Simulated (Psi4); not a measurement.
# GeSiH6 (SMILES [SiH3][GeH3]) at SVWN5/cc-pVDZ

What is the vertical singlet–triplet gap of GeSiH6 at SVWN5/cc-pVDZ? 

Program for the calculation: Psi4 1.11.

4 further runs of the same task are left out: 2 that didn't finish, 2 set aside as unsound or not needed.

### 1 The structure to begin with

GeSiH6 has 8 atoms, charge 0, and is taken as a singlet. As SMILES, `[SiH3][GeH3]`. Geometry: relaxed at PBE0-D4/def2-TZVP.

Bond lengths: Si1–Ge2 2.378 Å, Si1–H3 1.487 Å, Si1–H4 1.487 Å, Si1–H5 1.487 Å, Ge2–H6 1.538 Å, Ge2–H7 1.538 Å, Ge2–H8 1.538 Å. Some angles: Si1–Ge2–H6 110.6°, Si1–Ge2–H7 110.6°, Si1–Ge2–H8 110.6°, Ge2–Si1–H3 110.1°, Ge2–Si1–H4 110.1°, Ge2–Si1–H5 110.1°, H6–Ge2–H7 108.3°, H6–Ge2–H8 108.3°, H7–Ge2–H8 108.3°, H3–Si1–H4 108.8°.

### 2 Energy and forces at SVWN5/cc-pVDZ

Contents of input.inp:

```
memory 1600 mb

molecule {
  0 1
  Si
  Ge 1 R2
  H 1 R3 2 A3
  H 1 R4 3 A4 2 D4
  H 1 R5 4 A5 3 D5
  H 2 R6 1 A6 5 D6
  H 2 R7 6 A7 1 D7
  H 2 R8 6 A8 7 D8

  R2 = 2.377893
  R3 = 1.4868
  A3 = 110.09232
  R4 = 1.486777
  A4 = 108.82988
  D4 = 120.79651
  R5 = 1.486624
  A5 = 108.83762
  D5 = -118.46533
  R6 = 1.537786
  A6 = 110.57223
  D6 = 59.65326
  R7 = 1.537914
  A7 = 108.322
  D7 = 121.31611
  R8 = 1.537848
  A8 = 108.32378
  D8 = 117.29583
  symmetry c1
}

set basis cc-pVDZ
set reference rks
set puream true
set e_convergence 1e-09
set d_convergence 1e-08
set scf_type pk
set dft_radial_points 99
set dft_spherical_points 590

e_tot, wfn = gradient("scf", dft_functional={"name": "SVWN5", "x_functionals": {"LDA_X": {}}, "c_functionals": {"LDA_C_VWN": {}}}, return_wfn=True)
oeprop(wfn, "LOWDIN_CHARGES", "MAYER_INDICES", "WIBERG_LOWDIN_INDICES", title="SCF")
```

Launch:

```console
psi4 -i input.inp -o input.out -n 1
```

input.out:

```text
Psi4 1.11 release

gradient() will perform analytic gradient computation.

   => Loading Basis Set <=

    Name: CC-PVDZ
    Role: ORBITAL
    Keyword: BASIS

         ---------------------------------------------------------
                                   SCF
                              RKS Reference
                        1 Threads,   1525 MiB Core
         ---------------------------------------------------------

  ==> Geometry <==

    Molecular point group: c1
    Full point group: C1

    Geometry (in Angstrom), charge = 0, multiplicity = 1:

       Center              X                  Y                   Z               Mass
    ------------   -----------------  -----------------  -----------------  -----------------
         SI          -0.000016258076     0.000000449614    -1.695832434026    27.976926534650
         GE          -0.000016258076     0.000000449614     0.682060565974    73.921177761000
         H           -0.000016258076     1.396314259914    -2.206598508825     1.007825032230
         H           -1.208793910171    -0.698173867395    -2.207608809597     1.007825032230
         H            1.209448403289    -0.697613814581    -2.206303284004     1.007825032230
         H            1.250856204709     0.712822697515     1.222419989451     1.007825032230
         H           -0.007405940236    -1.439766256853     1.222612778941     1.007825032230
         H           -1.242444695246     0.726371522338     1.224032072904     1.007825032230

  Running in c1 symmetry.

  Rotational constants: A =      1.38641  B =      0.12026  C =      0.12026 [cm^-1]
  Rotational constants: A =  41563.56180  B =   3605.40287  C =   3605.39878 [MHz]
  Nuclear repulsion =  172.848351549781398

  Charge       = 0
  Multiplicity = 1
  Electrons    = 52
  Nalpha       = 26
  Nbeta        = 26

  ==> Algorithm <==

  SCF Algorithm Type is PK.
  DIIS enabled.
  MOM disabled.
  Fractional occupation disabled.
  Guess Type is SAD.
  Energy threshold   = 1.00e-09
  Density threshold  = 1.00e-08
  Integral threshold = 1.00e-12

  ==> Primary Basis <==

  Basis Set: CC-PVDZ
    Blend: CC-PVDZ
    Number of shells: 37
    Number of basis functions: 75
    Number of Cartesian functions: 78
    Spherical Harmonics?: true
    Max angular momentum: 2

  ==> DFT Potential <==

   => LibXC <=

    Version 7.1.2

   => Composite Functional: SVWN5 <=

    Slater exchange
    Vosko, Wilk & Nusair (VWN5)

    Deriv               =              1
    GGA                 =          FALSE
    Meta                =          FALSE

    Exchange Hybrid     =          FALSE
    MP2 Hybrid          =          FALSE

   => Exchange Functionals <=

    1.0000         XC_LDA_X

   => Correlation Functionals <=

    1.0000     XC_LDA_C_VWN

   => LibXC Density Thresholds  <==

    XC_LDA_C_VWN:  1.00E-15
    XC_LDA_X:  1.00E-15

   => Molecular Quadrature <=

    Radial Scheme          =       TREUTLER
    Pruning Scheme         =           NONE
    Nuclear Scheme         =       TREUTLER

    Blocking Scheme        =         OCTREE
    BS radius alpha        =              1
    Pruning alpha          =              1
    Radial Points          =             99
    Spherical Points       =            590
    Total Points           =         443027
    Total Blocks           =           3178
    Max Points             =            256
    Max Functions          =             75
    Weights Tolerance      =       1.00E-15

  ==> Integral Setup <==

  Using in-core PK algorithm.
   Calculation information:
      Number of atoms:                   8
      Number of AO shells:              37
      Number of primitives:            170
      Number of atomic orbitals:        78
      Number of basis functions:        75

      Integral cutoff                 1.00e-12
      Number of threads:                 1

  Performing in-core PK
  Using 8125350 doubles for integral storage.
  We computed 245157 shell quartets total.
  Whereas there are 247456 unique shell quartets.

  ==> DiskJK: Disk-Based J/K Matrices <==

    J tasked:                  Yes
    K tasked:                   No
    wK tasked:                  No
    Memory [MiB]:              926
    Schwarz Cutoff:          1E-12

  Cached 100.0% of DFT collocation blocks in 0.212 [GiB].

  Minimum eigenvalue in the overlap matrix is 7.4321377926E-03.
  Reciprocal condition number of the overlap matrix is 1.8031297918E-03.
    Using symmetric orthogonalization.

  ==> Pre-Iterations <==

  SCF Guess: Superposition of Atomic Densities via on-the-fly atomic UHF (no occupation information).

   -------------------------
    Irrep   Nso     Nmo
   -------------------------
     A         75      75
   -------------------------
    Total      75      75
   -------------------------

  ==> Iterations <==

                        Total Energy        Delta E     RMS |[F,P]|

   @RKS iter SAD: -2362.28678243457216   -2.36229e+03   0.00000e+00
   @RKS iter   1: -2364.76146658923244   -2.47468e+00   1.64587e-02 DIIS/ADIIS
   @RKS iter   2: -2364.07918582117009    6.82281e-01   2.97266e-02 DIIS/ADIIS
   @RKS iter   3: -2365.65285057589881   -1.57366e+00   2.27008e-03 DIIS/ADIIS
   @RKS iter   4: -2365.67182360256675   -1.89730e-02   5.20807e-04 DIIS/ADIIS
   @RKS iter   5: -2365.67313977822641   -1.31618e-03   1.58735e-04 DIIS/ADIIS
   @RKS iter   6: -2365.67326263396853   -1.22856e-04   1.58180e-05 DIIS
   @RKS iter   7: -2365.67326348724055   -8.53272e-07   2.26644e-06 DIIS
   @RKS iter   8: -2365.67326350826670   -2.10262e-08   7.34498e-07 DIIS
   @RKS iter   9: -2365.67326351078646   -2.51976e-09   7.04062e-08 DIIS
   @RKS iter  10: -2365.67326351081920   -3.27418e-11   1.92838e-08 DIIS
   @RKS iter  11: -2365.67326351081920    0.00000e+00   1.56754e-09 DIIS
  Energy and wave function converged.

  ==> Post-Iterations <==

   Electrons on quadrature grid:
      Ntotal   =   51.9999998688 ; deviation = -1.312e-07

    Orbital Energies [Eh]
    ---------------------

    Doubly Occupied:

       1A   -396.341712     2A    -65.123031     3A    -49.117025
       4A    -43.788120     5A    -43.787900     6A    -43.787900
       7A     -5.955425     8A     -5.025721     9A     -4.188639
      10A     -4.188435    11A     -4.188435    12A     -3.466734
      13A     -3.466243    14A     -3.466243    15A     -1.109931
      16A     -1.109930    17A     -1.108726    18A     -1.107347
      19A     -1.107347    20A     -0.529142    21A     -0.466425
      22A     -0.322669    23A     -0.322651    24A     -0.295957
      25A     -0.295936    26A     -0.264890

    Virtual:

      27A     -0.014714    28A     -0.007318    29A     -0.007302
      30A      0.017152    31A      0.040038    32A      0.040093
      33A      0.045401    34A      0.184648    35A      0.219736
      36A      0.219743    37A      0.247707    38A      0.247725
      39A      0.266080    40A      0.267442    41A      0.267504
      42A      0.310416    43A      0.408693    44A      0.408724
      45A      0.435269    46A      0.435280    47A      0.459739
      48A      0.472601    49A      0.472710    50A      0.488368
      51A      0.534606    52A      0.642563    53A      0.777176
      54A      0.777283    55A      0.848608    56A      0.869254
      57A      0.869282    58A      1.168982    59A      1.170810
      60A      1.261289    61A      1.261324    62A      1.342542
      63A      1.342682    64A      1.440837    65A      1.456875
      66A      1.572295    67A      1.572373    68A      1.580827
      69A      1.580845    70A      1.724618    71A      1.794184
      72A      1.829926    73A      1.829981    74A      1.947234
      75A      1.947273

    Final Occupation by Irrep:
              A
    DOCC [    26 ]
    NA   [    26 ]
    NB   [    26 ]

  @RKS Final Energy: -2365.67326351081920

   => Energetics <=

    Nuclear Repulsion Energy =            172.8483515497813983
    One-Electron Energy =               -3643.1051006231791689
    Two-Electron Energy =                1202.2316631409842103
    DFT Exchange-Correlation Energy =     -97.6481775784060204
    Empirical Dispersion Energy =           0.0000000000000000
    VV10 Nonlocal Energy =                  0.0000000000000000
    Total Energy =                      -2365.6732635108191971

Computation Completed

Properties will be evaluated at   0.000000,   0.000000,   0.000000 [a0]

Properties computed using the SCF density matrix

 Multipole Moments:

 ------------------------------------------------------------------------------------
     Multipole            Electronic (a.u.)      Nuclear  (a.u.)        Total (a.u.)
 ------------------------------------------------------------------------------------

 L = 1.  Multiply by 2.5417464519 to convert [e a0] to [Debye]
 Dipole X            :         -0.0018905            0.0016931           -0.0001974
 Dipole Y            :          0.0000389           -0.0000468           -0.0000079
 Dipole Z            :          9.1701061           -9.1976027           -0.0274965
 Magnitude           :                                                    0.0274973

 ------------------------------------------------------------------------------------

	total time  =         15 seconds =       0.25 minutes

         ------------------------------------------------------------
                                   SCF GRAD
         ------------------------------------------------------------

  ==> Geometry <==

    Molecular point group: c1
    Full point group: C1

    Geometry (in Angstrom), charge = 0, multiplicity = 1:

       Center              X                  Y                   Z               Mass
    ------------   -----------------  -----------------  -----------------  -----------------
         SI          -0.000016258076     0.000000449614    -1.695832434026    27.976926534650
         GE          -0.000016258076     0.000000449614     0.682060565974    73.921177761000
         H           -0.000016258076     1.396314259914    -2.206598508825     1.007825032230
         H           -1.208793910171    -0.698173867395    -2.207608809597     1.007825032230
         H            1.209448403289    -0.697613814581    -2.206303284004     1.007825032230
         H            1.250856204709     0.712822697515     1.222419989451     1.007825032230
         H           -0.007405940236    -1.439766256853     1.222612778941     1.007825032230
         H           -1.242444695246     0.726371522338     1.224032072904     1.007825032230

  Nuclear repulsion =  172.848351549781398

  ==> Basis Set <==

  Basis Set: CC-PVDZ
    Blend: CC-PVDZ
    Number of shells: 37
    Number of basis functions: 75
    Number of Cartesian functions: 78
    Spherical Harmonics?: true
    Max angular momentum: 2

  ==> DirectJKGrad: Integral-Direct SCF Gradients <==

    Gradient:                    1
    J tasked:                  Yes
    K tasked:                   No
    wK tasked:                  No
    Integrals threads:           1
    Schwarz Cutoff:          1E-12

  ==> DFT Potential <==

   => LibXC <=

    Version 7.1.2

   => Composite Functional: SVWN5 <=

    Slater exchange
    Vosko, Wilk & Nusair (VWN5)

    Deriv               =              1
    GGA                 =          FALSE
    Meta                =          FALSE

    Exchange Hybrid     =          FALSE
    MP2 Hybrid          =          FALSE

   => Exchange Functionals <=

    1.0000         XC_LDA_X

   => Correlation Functionals <=

    1.0000     XC_LDA_C_VWN

   => LibXC Density Thresholds  <==

    XC_LDA_C_VWN:  1.00E-15
    XC_LDA_X:  1.00E-15

   => Molecular Quadrature <=

    Radial Scheme          =       TREUTLER
    Pruning Scheme         =           NONE
    Nuclear Scheme         =       TREUTLER

    Blocking Scheme        =         OCTREE
    BS radius alpha        =              1
    Pruning alpha          =              1
    Radial Points          =             99
    Spherical Points       =            590
    Total Points           =         443027
    Total Blocks           =           3178
    Max Points             =            256
    Max Functions          =             75
    Weights Tolerance      =       1.00E-15

  -Total Gradient:
     Atom            X                  Y                   Z
    ------   -----------------  -----------------  -----------------
       1        0.000049355333    -0.000054000650    -0.010797802260
       2        0.000014017000     0.000043432755     0.005539883745
       3       -0.000003083000    -0.007485412397     0.002623440278
       4        0.006487174919     0.003746590828     0.002615201660
       5       -0.006530424568     0.003776885633     0.002639534881
       6       -0.002147217698    -0.001228882163    -0.000884411506
       7        0.000010903471     0.002433671657    -0.000875720736
       8        0.002119378037    -0.001232557823    -0.000861859771

	total time  =         22 seconds =       0.37 minutes

Properties will be evaluated at   0.000000,   0.000000,   0.000000 [a0]

Properties computed using the SCF density matrix

  Lowdin Charges: (a.u.)
   Center  Symbol    Alpha    Beta     Spin     Total
       1    SI     6.94428  6.94428  0.00000  0.11144
       2    GE    15.98239 15.98239  0.00000  0.03521
       3     H     0.51513  0.51513  0.00000 -0.03026
       4     H     0.51513  0.51513  0.00000 -0.03025
       5     H     0.51513  0.51513  0.00000 -0.03025
       6     H     0.50932  0.50932  0.00000 -0.01863
       7     H     0.50932  0.50932  0.00000 -0.01863
       8     H     0.50931  0.50931  0.00000 -0.01863

  Total alpha = 26.00000, Total beta = 26.00000, Total charge =  0.00000

  Mayer Bond Indices:

  Irrep: 1 Size: 8 x 8

                 1                   2                   3                   4                   5

    1     0.00000000000000     0.98337137330050     0.94593166315467     0.94592778708588     0.94592019530606
    2     0.98337137330050     0.00000000000000     0.01038656296002     0.01039700920793     0.01039474184597
    3     0.94593166315467     0.01038656296002     0.00000000000000     0.00474553707933     0.00473914434841
    4     0.94592778708588     0.01039700920793     0.00474553707933     0.00000000000000     0.00474722352299
    5     0.94592019530606     0.01039474184597     0.00473914434841     0.00474722352299     0.00000000000000
    6     0.01871548549269     0.93902151694267     0.00006895476028     0.00835183081760     0.00007265635145
    7     0.01870849443616     0.93902556859477     0.00835389423260     0.00007258295171     0.00006899704788
    8     0.01872411500691     0.93901666768821     0.00007255591657     0.00006867583712     0.00835011070067

                 6                   7                   8

    1     0.01871548549269     0.01870849443616     0.01872411500691
    2     0.93902151694267     0.93902556859477     0.93901666768821
    3     0.00006895476028     0.00835389423260     0.00007255591657
    4     0.00835183081760     0.00007258295171     0.00006867583712
    5     0.00007265635145     0.00006899704788     0.00835011070067
    6     0.00000000000000     0.00904489106967     0.00905495599619
    7     0.00904489106967     0.00000000000000     0.00905630454817
    8     0.00905495599619     0.00905630454817     0.00000000000000

  Atomic Valences:

 #  #
 Irrep: 1
      1:    3.877299113782869
      2:    3.831613440540071
      3:    0.974298312451873
      4:    0.974310646502560
      5:    0.974293069123431
      6:    0.984330291430560
      7:    0.984330732880956
      8:    0.984343385693835

  Wiberg Bond Indices using Orthogonal Lowdin Orbitals:

  Irrep: 1 Size: 8 x 8

                 1                   2                   3                   4                   5

    1     0.00000000000000     1.10977639973646     0.99319080839886     0.99321021446196     0.99320620562437
    2     1.10977639973646     0.00000000000000     0.02580996675062     0.02579142972735     0.02582688942418
    3     0.99319080839886     0.02580996675062     0.00000000000000     0.01335172423892     0.01335159744143
    4     0.99321021446196     0.02579142972735     0.01335172423892     0.00000000000000     0.01335342414935
    5     0.99320620562437     0.02582688942418     0.01335159744143     0.01335342414935     0.00000000000000
    6     0.02719540432129     1.00322795357193     0.00033145828369     0.00912486081202     0.00033956364394
    7     0.02718443831614     1.00320839024528     0.00912800367196     0.00033883543507     0.00033156665913
    8     0.02716843993798     1.00323496275747     0.00033863658049     0.00033028215611     0.00912375980633

                 6                   7                   8

    1     0.02719540432129     0.02718443831614     0.02716843993798
    2     1.00322795357193     1.00320839024528     1.00323496275747
    3     0.00033145828369     0.00912800367196     0.00033863658049
    4     0.00912486081202     0.00033883543507     0.00033028215611
    5     0.00033956364394     0.00033156665913     0.00912375980633
    6     0.00000000000000     0.01318392044706     0.01318953648161
    7     0.01318392044706     0.00000000000000     0.01318766198337
    8     0.01318953648161     0.01318766198337     0.00000000000000

  Atomic Valences:

 #  #
 Irrep: 1
      1:    4.170931910797063
      2:    4.196875992213309
      3:    1.055502195365962
      4:    1.055500770980786
      5:    1.055533006748735
      6:    1.066592697561542
      7:    1.066562816758011
      8:    1.066573279703358

    Psi4 run time: 0:00:36.62
```

Wall time 38 s (1 thread of Intel Xeon 6975P-C (Granite Rapids), shared host); peak memory 0.74 GiB.

[end of part 1 of 2]
